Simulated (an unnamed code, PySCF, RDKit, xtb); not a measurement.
# [GaGeSiH6]+: a search for the lowest isomer, part 2 of 2

Given the formula [GaGeSiH6]+ (charge +1) and nothing else, which arrangement of the atoms is the most stable in the gas at 298.15 K, and what are its properties?

xtb, the unnamed code and PySCF; isolated molecules.

## 10. The final energy

Each finalist gets a single point at CCSD(T)/def2-SVP + MP2/def2-TZVPP - MP2/def2-SVP.

c269ar, CCSD(T)/def2-SVP:

The input, input.yaml:

```yaml
crystal:
  periodic: [false, false, false]
  atoms:
    - {symbol: Ga, position_ang: [-0.376557, 2.512226, -0.530600]}
    - {symbol: Ge, position_ang: [1.151580, 0.106080, 1.436824]}
    - {symbol: Si, position_ang: [-1.033269, -0.678731, 0.813881]}
    - {symbol: H, position_ang: [-1.966527, -0.798450, 1.953682]}
    - {symbol: H, position_ang: [-1.007082, -1.854711, -0.081005]}
    - {symbol: H, position_ang: [-1.531192, 0.491829, -0.028503]}
    - {symbol: H, position_ang: [2.344987, -0.625862, 0.805543]}
    - {symbol: H, position_ang: [1.158765, 1.539676, 0.697465]}
    - {symbol: H, position_ang: [1.350539, 0.467587, 2.916074]}
basis:
  gaussian: {orbitals: def2-SVP}
total_charge: 1
correlation: {method: ccsd_t, frozen_orbitals: {H: 0, Ge: 9, Si: 5, Ga: 9}}
```

The run is started by

```bash
$ dft run input.yaml --threads 1 --pin off --max-ram 2610MiB --events-out events.jsonl --progress --plain --runs-dir runs
```

The program printed, shortened:

```text
Warning: RAYON_NUM_THREADS=1 ignored (pool sized by the plan → 1); use --threads N
Functional definition: HF
  name "HF"
[...]
1109 factors; integrals over basis functions are off by at most 1.3e-3 eV
[...]
mean field -116742.25826108 eV, -4290.1988603500 hartree, gradient 2.1e-6 eV, S^2 0.000000; 0 other end points of the search recorded, 0 dependent functions left out
23 core orbitals not correlated: weight in the atoms' cores, before any rotation towards them, 1.000 or more for the frozen orbitals, at most 0.000 for the correlated occupied ones
reference -116742.25826108 eV, -4290.1988603500 hartree; 18, 18 occupied and 71, 71 virtual orbitals, 1109 factors
second order -14.22203742 eV of doubles, -0.00000000 eV of singles
cycle   1  -14.44579842 eV  change   -2.2e-1 eV  update   1.1e-1
[...]
cycle   9  -15.18505288 eV  change   -2.0e-5 eV  update   1.4e-5
perturbative correction -0.45679455 eV, -0.0167868899 hartree
Total energy: -116757.90010851 eV, -4290.7736876406 hartree
```

It took 11 s on 1 thread of Intel Xeon 6975P-C (Granite Rapids), shared host.

## 11. c269ar at MP2/def2-TZVPP

Changes to input.yaml since step 10:

```diff
@@ -13,4 +13,4 @@
 basis:
-  gaussian: {orbitals: def2-SVP}
+  gaussian: {orbitals: def2-TZVPP}
 total_charge: 1
-correlation: {method: ccsd_t, frozen_orbitals: {H: 0, Ge: 9, Si: 5, Ga: 9}}
+correlation: {method: mp2, frozen_orbitals: {H: 0, Ge: 9, Si: 5, Ga: 9}}
```

The run is started by

```bash
$ dft run input.yaml --threads 1 --pin off --max-ram 2610MiB --events-out events.jsonl --progress --plain --runs-dir runs
```

The program printed, shortened:

```text
Warning: RAYON_NUM_THREADS=1 ignored (pool sized by the plan → 1); use --threads N
[... 2 set-up lines as earlier in the session ...]
[...]
1338 factors; integrals over basis functions are off by at most 8.9e-4 eV
[...]
mean field -116759.12874412 eV, -4290.8188391664 hartree, gradient 6.7e-6 eV, S^2 0.000000; 0 other end points of the search recorded, 0 dependent functions left out
23 core orbitals not correlated: weight in the atoms' cores, before any rotation towards them, 1.000 or more for the frozen orbitals, at most 0.000 for the correlated occupied ones
reference -116759.12874412 eV, -4290.8188391664 hartree; 18, 18 occupied and 181, 181 virtual orbitals, 1338 factors
second order -15.81971328 eV of doubles, -0.00000000 eV of singles
Total energy: -116774.94845740 eV, -4291.4002029064 hartree
```

Wall time 6.9 s (1 thread of Intel Xeon 6975P-C (Granite Rapids), shared host).

## 12. c027a at CCSD(T)/def2-SVP

The input, input.yaml:

```yaml
crystal:
  periodic: [false, false, false]
  atoms:
    - {symbol: Ga, position_ang: [-0.002943, 0.120989, 0.894413]}
    - {symbol: Ge, position_ang: [2.034376, 1.348665, 0.071952]}
    - {symbol: Si, position_ang: [-2.008337, -1.094681, 1.702440]}
    - {symbol: H, position_ang: [-1.815339, -1.220739, 3.164356]}
    - {symbol: H, position_ang: [-1.981267, -2.390197, 0.987342]}
    - {symbol: H, position_ang: [-3.152865, -0.234597, 1.327450]}
    - {symbol: H, position_ang: [2.580373, 0.485582, -1.076945]}
    - {symbol: H, position_ang: [1.514875, 2.721451, -0.384475]}
    - {symbol: H, position_ang: [2.973984, 1.419930, 1.286397]}
basis:
  gaussian:
    orbitals: def2-SVP
correlation:
  method: ccsd_t
  frozen_orbitals: {H: 0, Ge: 9, Si: 5, Ga: 9}
total_charge: 1
```

The run is started by

```bash
$ dft run input.yaml --threads 1 --pin off --max-ram 2610MiB --events-out events.jsonl --progress --plain --runs-dir runs
```

The program printed, shortened:

```text
Warning: RAYON_NUM_THREADS=1 ignored (pool sized by the plan → 1); use --threads N
[... 2 set-up lines as earlier in the session ...]
[...]
1110 factors; integrals over basis functions are off by at most 1.5e-3 eV
[...]
mean field -116742.19020602 eV, -4290.1963593726 hartree, gradient 2.5e-6 eV, S^2 0.000000; 0 other end points of the search recorded, 0 dependent functions left out
23 core orbitals not correlated: weight in the atoms' cores, before any rotation towards them, 1.000 or more for the frozen orbitals, at most 0.000 for the correlated occupied ones
reference -116742.19020602 eV, -4290.1963593726 hartree; 18, 18 occupied and 71, 71 virtual orbitals, 1110 factors
second order -14.21653131 eV of doubles, -0.00000000 eV of singles
cycle   1  -14.34414571 eV  change   -1.3e-1 eV  update   1.1e-1
[...]
cycle   9  -15.07468914 eV  change   -1.9e-5 eV  update   1.4e-5
perturbative correction -0.45959711 eV, -0.0168898824 hartree
Total energy: -116757.72449228 eV, -4290.7672338630 hartree
```

Run time: 11 s. Hardware: 1 thread of Intel Xeon 6975P-C (Granite Rapids), shared host.

## 13. Putting it together

Energies in kcal/mol from c269ar; G adds the thermal terms to the CCSD(T)/def2-SVP + MP2/def2-TZVPP - MP2/def2-SVP energy. The columns left of the relaxed level are at the tight-binding geometries, except for labels with r, relaxed at the screening level.

```
 label               SMILES     spin  r2SCAN-D4/def2-SVP  B3LYP/6-31G*  HF/def2-SVP  MP2/def2-SVP  CCSD(T)/def2-SVP + MP2/def2-TZVPP - MP2/def2-SVP    G  share at equilibrium     T1
c269ar  [Ga].[SiH3][GeH3] ‡  singlet                 0.0           0.0          0.0           0.0                                               0.0  0.0               100.0 %  0.011
 c027a    [SiH3][Ga+][GeH3]  singlet                 8.6           7.6          1.6           1.7                                               5.7  6.7               < 0.1 %  0.012
 c591a   [SiH3][GeH2][GaH+]  singlet                13.4          12.1          5.8           4.8                                               8.7  8.7               < 0.1 %  0.012
```

‡ marks the bonded skeleton alone, with all bonds drawn single: no Lewis structure was assigned that passes a check against the bond lengths.

Lowest found: c269ar, `[Ga].[SiH3][GeH3]` ‡, a singlet of point group Cs. Bond lengths: Ge2–Si3 2.404 Å, Si3–H4 1.478 Å, Si3–H5 1.478 Å, Si3–H6 1.526 Å, Ge2–H7 1.536 Å, Ge2–H8 1.613 Å, Ge2–H9 1.536 Å. Some angles: Ge2–Si3–H4 113.6°, Ge2–Si3–H5 113.6°, Ge2–Si3–H6 100.9°, Si3–Ge2–H7 116.4°, Si3–Ge2–H8 100.1°, Si3–Ge2–H9 116.4°, H4–Si3–H5 114.4°, H4–Si3–H6 106.4°, H5–Si3–H6 106.4°, H7–Ge2–H8 103.4°.

```xyz
9

Ga   -0.3766    2.5122   -0.5306
Ge    1.1516    0.1061    1.4368
Si   -1.0333   -0.6787    0.8139
H    -1.9665   -0.7984    1.9537
H    -1.0071   -1.8547   -0.0810
H    -1.5312    0.4918   -0.0285
H     2.3450   -0.6259    0.8055
H     1.1588    1.5397    0.6975
H     1.3505    0.4676    2.9161
```

‡ marks the bonded skeleton alone, with all bonds drawn single: no Lewis structure was assigned that passes a check against the bond lengths.

## 14. Density, orbitals and dipole (PBE0/def2-TZVPD)

The input, input.yaml:

```yaml
crystal:
  periodic: [false, false, false]
  atoms:
    - symbol: Ga
      position_ang: [-0.376557, 2.512226, -0.530600]
    - symbol: Ge
      position_ang: [1.151580, 0.106080, 1.436824]
    - symbol: Si
      position_ang: [-1.033269, -0.678731, 0.813881]
    - symbol: H
      position_ang: [-1.966527, -0.798450, 1.953682]
    - symbol: H
      position_ang: [-1.007082, -1.854711, -0.081005]
    - symbol: H
      position_ang: [-1.531192, 0.491829, -0.028503]
    - symbol: H
      position_ang: [2.344987, -0.625862, 0.805543]
    - symbol: H
      position_ang: [1.158765, 1.539676, 0.697465]
    - symbol: H
      position_ang: [1.350539, 0.467587, 2.916074]
basis:
  gaussian: {orbitals: def2-TZVPD}
total_charge: 1
output: {forces: true, orbitals: {seedname: orbitals}}
hamiltonian: {xc: pbe0}
```

The run is started by

```bash
$ dft run input.yaml --threads 1 --pin off --max-ram 2610MiB --events-out events.jsonl --progress --plain --runs-dir runs
```

The program printed, shortened:

```text
Warning: RAYON_NUM_THREADS=1 ignored (pool sized by the plan → 1); use --threads N
Functional definition: PBE0
  name "PBE0"
[...]
1452 factors; their error is unknown
[...]
mean field -116847.40341004 eV, -4294.0628733042 hartree, gradient 6.7e-5 eV, S^2 0.000000; 0 other end points of the search recorded, 0 dependent functions left out
[...]
reference -116847.40344779 eV, -4294.0628746915 hartree; 41, 41 occupied and 164, 164 virtual orbitals, 1452 factors
[...]
Atom 4 at    -1.007082    -1.854711    -0.081005 Å, force     0.017781     0.003441    -0.002193 eV/Å
Atom 5 at    -1.531192     0.491829    -0.028503 Å, force     0.000326     0.026854    -0.013754 eV/Å
Atom 6 at     2.344987    -0.625862     0.805543 Å, force    -0.126616     0.051259     0.053938 eV/Å
Atom 7 at     1.158765     1.539676     0.697465 Å, force    -0.027720    -0.072639     0.024561 eV/Å
Atom 8 at     1.350539     0.467587     2.916074 Å, force    -0.037961    -0.046162    -0.134077 eV/Å
Dipole moment:    -0.305586     0.529374    -0.418426 e Å
```

It took 9.3 s on 1 thread of Intel Xeon 6975P-C (Granite Rapids), shared host; peak memory 0.67 GiB.

## 15. Frequencies after a tight-binding relaxation (GFN2-xTB)

The input, start.xyz:

```xyz
9
c269ar
Ga    -0.376557     2.512226    -0.530600
Ge     1.151580     0.106080     1.436824
Si    -1.033269    -0.678731     0.813881
H     -1.966527    -0.798450     1.953682
H     -1.007082    -1.854711    -0.081005
H     -1.531192     0.491829    -0.028503
H      2.344987    -0.625862     0.805543
H      1.158765     1.539676     0.697465
H      1.350539     0.467587     2.916074
```

The run is started by

```bash
$ xtb start.xyz --gfn 2 --ohess tight --chrg 1
```

The program printed, shortened:

```text
[...]
         ::                     SUMMARY                     ::
         :::::::::::::::::::::::::::::::::::::::::::::::::::::
         :: total energy              -7.517901940875 Eh    ::
         :: gradient norm              0.000251634270 Eh/a0 ::
         :: HOMO-LUMO gap              3.520132985456 eV    ::
         ::.................................................::
         :: SCC energy                -7.563235285988 Eh    ::
         :: -> isotropic ES            0.106188581684 Eh    ::
         :: -> anisotropic ES         -0.001803674314 Eh    ::
         :: -> anisotropic XC          0.002858000383 Eh    ::
         :: -> dispersion             -0.006087147272 Eh    ::
         :: repulsion energy           0.045333345113 Eh    ::
         :: add. restraining           0.000000000000 Eh    ::
         :: total charge               1.000000000000 e     ::
         :::::::::::::::::::::::::::::::::::::::::::::::::::::
[...]
          | TOTAL ENERGY               -7.517901940877 Eh   |
          | TOTAL ENTHALPY             -7.465743051192 Eh   |
          | TOTAL FREE ENERGY          -7.510716357529 Eh   |
          | GRADIENT NORM               0.000251584704 Eh/α |
[...]
```

## 16. Electronic excitations (TD-B3LYP/def2-SVPD)

An in-house driver calls PySCF's response routines at TD-B3LYP/def2-SVPD; it has no typed input.

The program printed:

```text
coarse grid: 36080 points
cycle   1  E = -4294.1715452394  dE = -1.103e+00  |g| = 5.929e-01  |ddm| = 2.857e+00
cycle   2  E = -4294.1691770856  dE =  2.368e-03  |g| = 6.980e-01  |ddm| = 1.515e+00
cycle   3  E = -4294.2232033342  dE = -5.403e-02  |g| = 2.580e-02  |ddm| = 6.522e-01
cycle   4  E = -4294.2234467118  dE = -2.434e-04  |g| = 8.233e-03  |ddm| = 7.971e-02
cycle   5  E = -4294.2234640973  dE = -1.739e-05  |g| = 2.196e-03  |ddm| = 1.391e-02
cycle   6  E = -4294.2234654286  dE = -1.331e-06  |g| = 5.223e-04  |ddm| = 5.115e-03
final grid: 70488 points
cycle   7  E = -4294.2234087369  dE = -5.162e-08  |g| = 5.876e-04  |ddm| = 3.596e-03
cycle   8  E = -4294.2234087296  dE =  7.240e-09  |g| = 7.179e-04  |ddm| = 1.820e-03
cycle   9  E = -4294.2234088326  dE = -1.029e-07  |g| = 4.997e-05  |ddm| = 8.376e-04
cycle  10  E = -4294.2234088336  dE = -9.741e-10  |g| = 6.722e-06  |ddm| = 9.335e-05
converged SCF energy = -4294.2234088336

Static polarisability (au): isotropic 91.207, principal 70.785 92.859 109.977

Singlet excitations
state   eV       nm        f      main configurations
  1   4.3130    287.5   0.00406   H->L 1.00
  2   4.7923    258.7   0.00024   H->L+1 0.99
  3   5.1686    239.9   0.01211   H->L+2 0.98
  4   5.3996    229.6   0.01843   H-1->L 0.88, H-3->L 0.10
  5   5.5543    223.2   0.00139   H-2->L 0.99
  6   5.8016    213.7   0.01119   H-3->L 0.89, H-1->L 0.10
  7   5.9676    207.8   0.03717   H-1->L+1 0.89
  8   6.0307    205.6   0.00461   H-2->L+1 0.99

Triplet excitations (Tamm-Dancoff, eV): 4.0600 4.5090 4.5887
```

The roots found:

```
excited state  energy (eV)  strength
            1        4.313    0.0041
            2        4.792    0.0002
            3        5.169    0.0121
            4        5.400    0.0184
            5        5.554    0.0014
            6        5.802    0.0112
            7        5.968    0.0372
            8        6.031    0.0046
```

## 17. NMR shieldings (GIAO PBE0/pcSseg-1)

An in-house driver calls PySCF's response routines at GIAO PBE0/pcSseg-1; it has no typed input.

The program printed:

```text
coarse grid: 36080 points
cycle   1  E = -4293.5108532577  dE = -1.226e+00  |g| = 1.207e+00  |ddm| = 2.710e+00
cycle   2  E = -4293.4944091171  dE =  1.644e-02  |g| = 1.237e+00  |ddm| = 1.658e+00
cycle   3  E = -4293.6138685892  dE = -1.195e-01  |g| = 8.088e-02  |ddm| = 7.433e-01
cycle   4  E = -4293.6144453396  dE = -5.768e-04  |g| = 1.256e-02  |ddm| = 6.185e-02
cycle   5  E = -4293.6144926163  dE = -4.728e-05  |g| = 3.009e-03  |ddm| = 2.172e-02
cycle   6  E = -4293.6144949856  dE = -2.369e-06  |g| = 1.164e-03  |ddm| = 4.685e-03
final grid: 70488 points
cycle   7  E = -4293.6144539986  dE =  5.769e-09  |g| = 1.380e-03  |ddm| = 2.054e-03
cycle   8  E = -4293.6144539293  dE =  6.928e-08  |g| = 1.688e-03  |ddm| = 1.859e-03
cycle   9  E = -4293.6144541903  dE = -2.610e-07  |g| = 5.390e-05  |ddm| = 9.976e-04
cycle  10  E = -4293.6144541913  dE = -1.002e-09  |g| = 3.322e-06  |ddm| = 7.664e-05
cycle  11  E = -4293.6144541913  dE =  3.638e-12  |g| = 1.636e-06  |ddm| = 7.344e-06
converged SCF energy = -4293.6144541913

GIAO shielding tensors (ppm)
atom      isotropic    diamagn.    paramagn.     s11        s22        s33       span
  0 Ga    2392.111    2635.341    -243.231   2297.754   2396.857   2481.721    183.967
  1 Ge    1628.558    2759.291   -1130.734   1554.502   1640.996   1690.176    135.674
  2 Si     460.669     878.274    -417.605    427.828    435.426    518.754     90.926
  3 H       26.961      26.608       0.353     23.157     23.908     33.819     10.662
  4 H       26.960      26.681       0.279     23.156     23.907     33.818     10.662
  5 H       27.678      28.791      -1.113     23.101     27.308     32.626      9.525
  6 H       26.473      27.627      -1.154     20.295     20.564     38.560     18.265
  7 H       27.501      30.325      -2.824     20.169     23.548     38.787     18.617
  8 H       26.473      27.207      -0.734     20.295     20.563     38.560     18.265
```

Isotropic shieldings (absolute, not shifts):

```
atoms  shielding (ppm)
  Ga1           2392.1
  Ge2           1628.6
  Si3            460.7
   H4            26.96
   H5            26.96
   H6            27.68
   H7            26.47
   H8            27.50
   H9            26.47
```

## 18. One electron fewer at the same geometry (PBE0/def2-TZVPD)

The input, input.yaml:

```yaml
crystal:
  periodic: [false, false, false]
  atoms:
    - {symbol: Ga, position_ang: [-0.376557, 2.512226, -0.530600]}
    - {symbol: Ge, position_ang: [1.151580, 0.106080, 1.436824]}
    - {symbol: Si, position_ang: [-1.033269, -0.678731, 0.813881]}
    - {symbol: H, position_ang: [-1.966527, -0.798450, 1.953682]}
    - {symbol: H, position_ang: [-1.007082, -1.854711, -0.081005]}
    - {symbol: H, position_ang: [-1.531192, 0.491829, -0.028503]}
    - {symbol: H, position_ang: [2.344987, -0.625862, 0.805543]}
    - {symbol: H, position_ang: [1.158765, 1.539676, 0.697465]}
    - {symbol: H, position_ang: [1.350539, 0.467587, 2.916074]}
basis:
  gaussian:
    orbitals: def2-TZVPD
total_charge: 2
magnetization:
  spin_polarized: true
  initial_magnetization: 1
hamiltonian:
  xc: pbe0
```

The run is started by

```bash
$ dft run input.yaml --threads 1 --pin off --max-ram 2610MiB --events-out events.jsonl --progress --plain --runs-dir runs
```

The program printed, shortened:

```text
Warning: RAYON_NUM_THREADS=1 ignored (pool sized by the plan → 1); use --threads N
[... 2 set-up lines as earlier in the session ...]
[...]
1452 factors; their error is unknown
[...]
mean field -116832.82442332 eV, -4293.5271054243 hartree, gradient 3.8e-5 eV, S^2 0.754342; 2 other end points of the search recorded, 0 dependent functions left out
reference -116832.82446057 eV, -4293.5271067933 hartree; 41, 40 occupied and 164, 165 virtual orbitals, 1452 factors
Total energy: -116832.82446057 eV, -4293.5271067933 hartree
```

Run time: 18 s. Hardware: 1 thread of Intel Xeon 6975P-C (Granite Rapids), shared host; peak memory 0.81 GiB.

Difference from the parent: 14.58 eV.

## 19. One electron more at the same geometry (PBE0/def2-TZVPD)

Changes to input.yaml since step 18:

```diff
@@ -15,3 +15,2 @@
     orbitals: def2-TZVPD
-total_charge: 2
 magnetization:
@@ -20,2 +19,4 @@
 hamiltonian:
-  xc: pbe0
+  xc: {name: PBE0}
+scf:
+  lower_state_search: off
```

The run is started by

```bash
$ dft run input.yaml --threads 1 --pin off --max-ram 2610MiB --events-out events.jsonl --progress --plain --runs-dir runs
```

The program printed, shortened:

```text
Warning: RAYON_NUM_THREADS=1 ignored (pool sized by the plan → 1); use --threads N
[... 2 set-up lines as earlier in the session ...]
[...]
1452 factors; their error is unknown
[...]
mean field -116852.78880323 eV, -4294.2607828536 hartree, gradient 7.2e-6 eV, S^2 0.753996; 0 other end points of the search recorded, 0 dependent functions left out
reference -116852.78884059 eV, -4294.2607842265 hartree; 42, 41 occupied and 163, 164 virtual orbitals, 1452 factors
Total energy: -116852.78884059 eV, -4294.2607842265 hartree
Checks for a lower state left out: stability, starts, cluster_reference, orbital_swaps, neighbouring_geometries, increment
```

Run time: 9.6 s. Hardware: 1 thread of Intel Xeon 6975P-C (Granite Rapids), shared host; peak memory 0.68 GiB.

Parent less the species with the added electron: 5.39 eV.

## 20. The triplet at the same geometry (PBE0/def2-TZVPD)

Changes to input.yaml since step 19:

```diff
@@ -1 +1,4 @@
+basis:
+  gaussian:
+    orbitals: def2-TZVPD
 crystal:
@@ -12,11 +15,7 @@
     - {symbol: H, position_ang: [1.350539, 0.467587, 2.916074]}
-basis:
-  gaussian:
-    orbitals: def2-TZVPD
+total_charge: 1
 magnetization:
   spin_polarized: true
-  initial_magnetization: 1
+  initial_magnetization: 2
 hamiltonian:
   xc: {name: PBE0}
-scf:
-  lower_state_search: off
```

The run is started by

```bash
$ dft run input.yaml --threads 1 --pin off --max-ram 2610MiB --events-out events.jsonl --progress --plain --runs-dir runs
```

The program printed, shortened:

```text
Warning: RAYON_NUM_THREADS=1 ignored (pool sized by the plan → 1); use --threads N
[... 2 set-up lines as earlier in the session ...]
[...]
1452 factors; their error is unknown
[...]
mean field -116843.27911298 eV, -4293.9113081830 hartree, gradient 1.0e-5 eV, S^2 2.006200; 6 other end points of the search recorded, 0 dependent functions left out
reference -116843.27915212 eV, -4293.9113096212 hartree; 42, 40 occupied and 163, 165 virtual orbitals, 1452 factors
Total energy: -116843.27915212 eV, -4293.9113096212 hartree
```

It took 26 s on 1 thread of Intel Xeon 6975P-C (Granite Rapids), shared host; peak memory 0.82 GiB.

It lies 4.12 eV above the singlet.

## 21. Outcome

The summary covers parts 1 to 2.

| quantity | value |
| --- | --- |
| lowest structure found | [Ga].[SiH3][GeH3] ‡, singlet, Cs |
| next finalist | [SiH3][Ga+][GeH3], singlet, 6.7 kcal/mol higher in G |
| share at equilibrium, among the finalists | 100.0 % |
| funnel | 25 starts, 24 minima at GFN2-xTB, 18 screening runs, 3 rescued, 5 relaxed, 3 ranked |
| harmonic wavenumbers, lowest and highest (B3LYP/6-31G*) | 99 and 2322 cm⁻¹ |
| rotational constants, same geometry | 0.1204, 0.0356, 0.02807 cm⁻¹ |
| HOMO energy (PBE0/def2-TZVPD) | -12.67 eV |
| LUMO energy (PBE0/def2-TZVPD) | -7.07 eV |
| HOMO–LUMO gap (PBE0/def2-TZVPD) | 5.60 eV |
| lowest excitation (TD-B3LYP/def2-SVPD) | 4.31 eV (f = 0.004) |
| strongest of the states computed, same level | 5.97 eV (f = 0.037) |
| lowest triplet excitation, same level, Tamm-Dancoff | 4.06 eV |
| vertical ionisation energy | 14.58 eV |
| vertical recombination energy (electron added) | 5.39 eV |
| vertical triplet less singlet | +4.12 eV |

**Reading.** `[Ga].[SiH3][GeH3]` ‡ comes out lowest. Lowest found is not proven lowest: the search is finite, and each finalist counts with one conformer. Patterns outside the rules of the enumeration were met only by chance.

‡ marks the bonded skeleton alone, with all bonds drawn single: no Lewis structure was assigned that passes a check against the bond lengths.
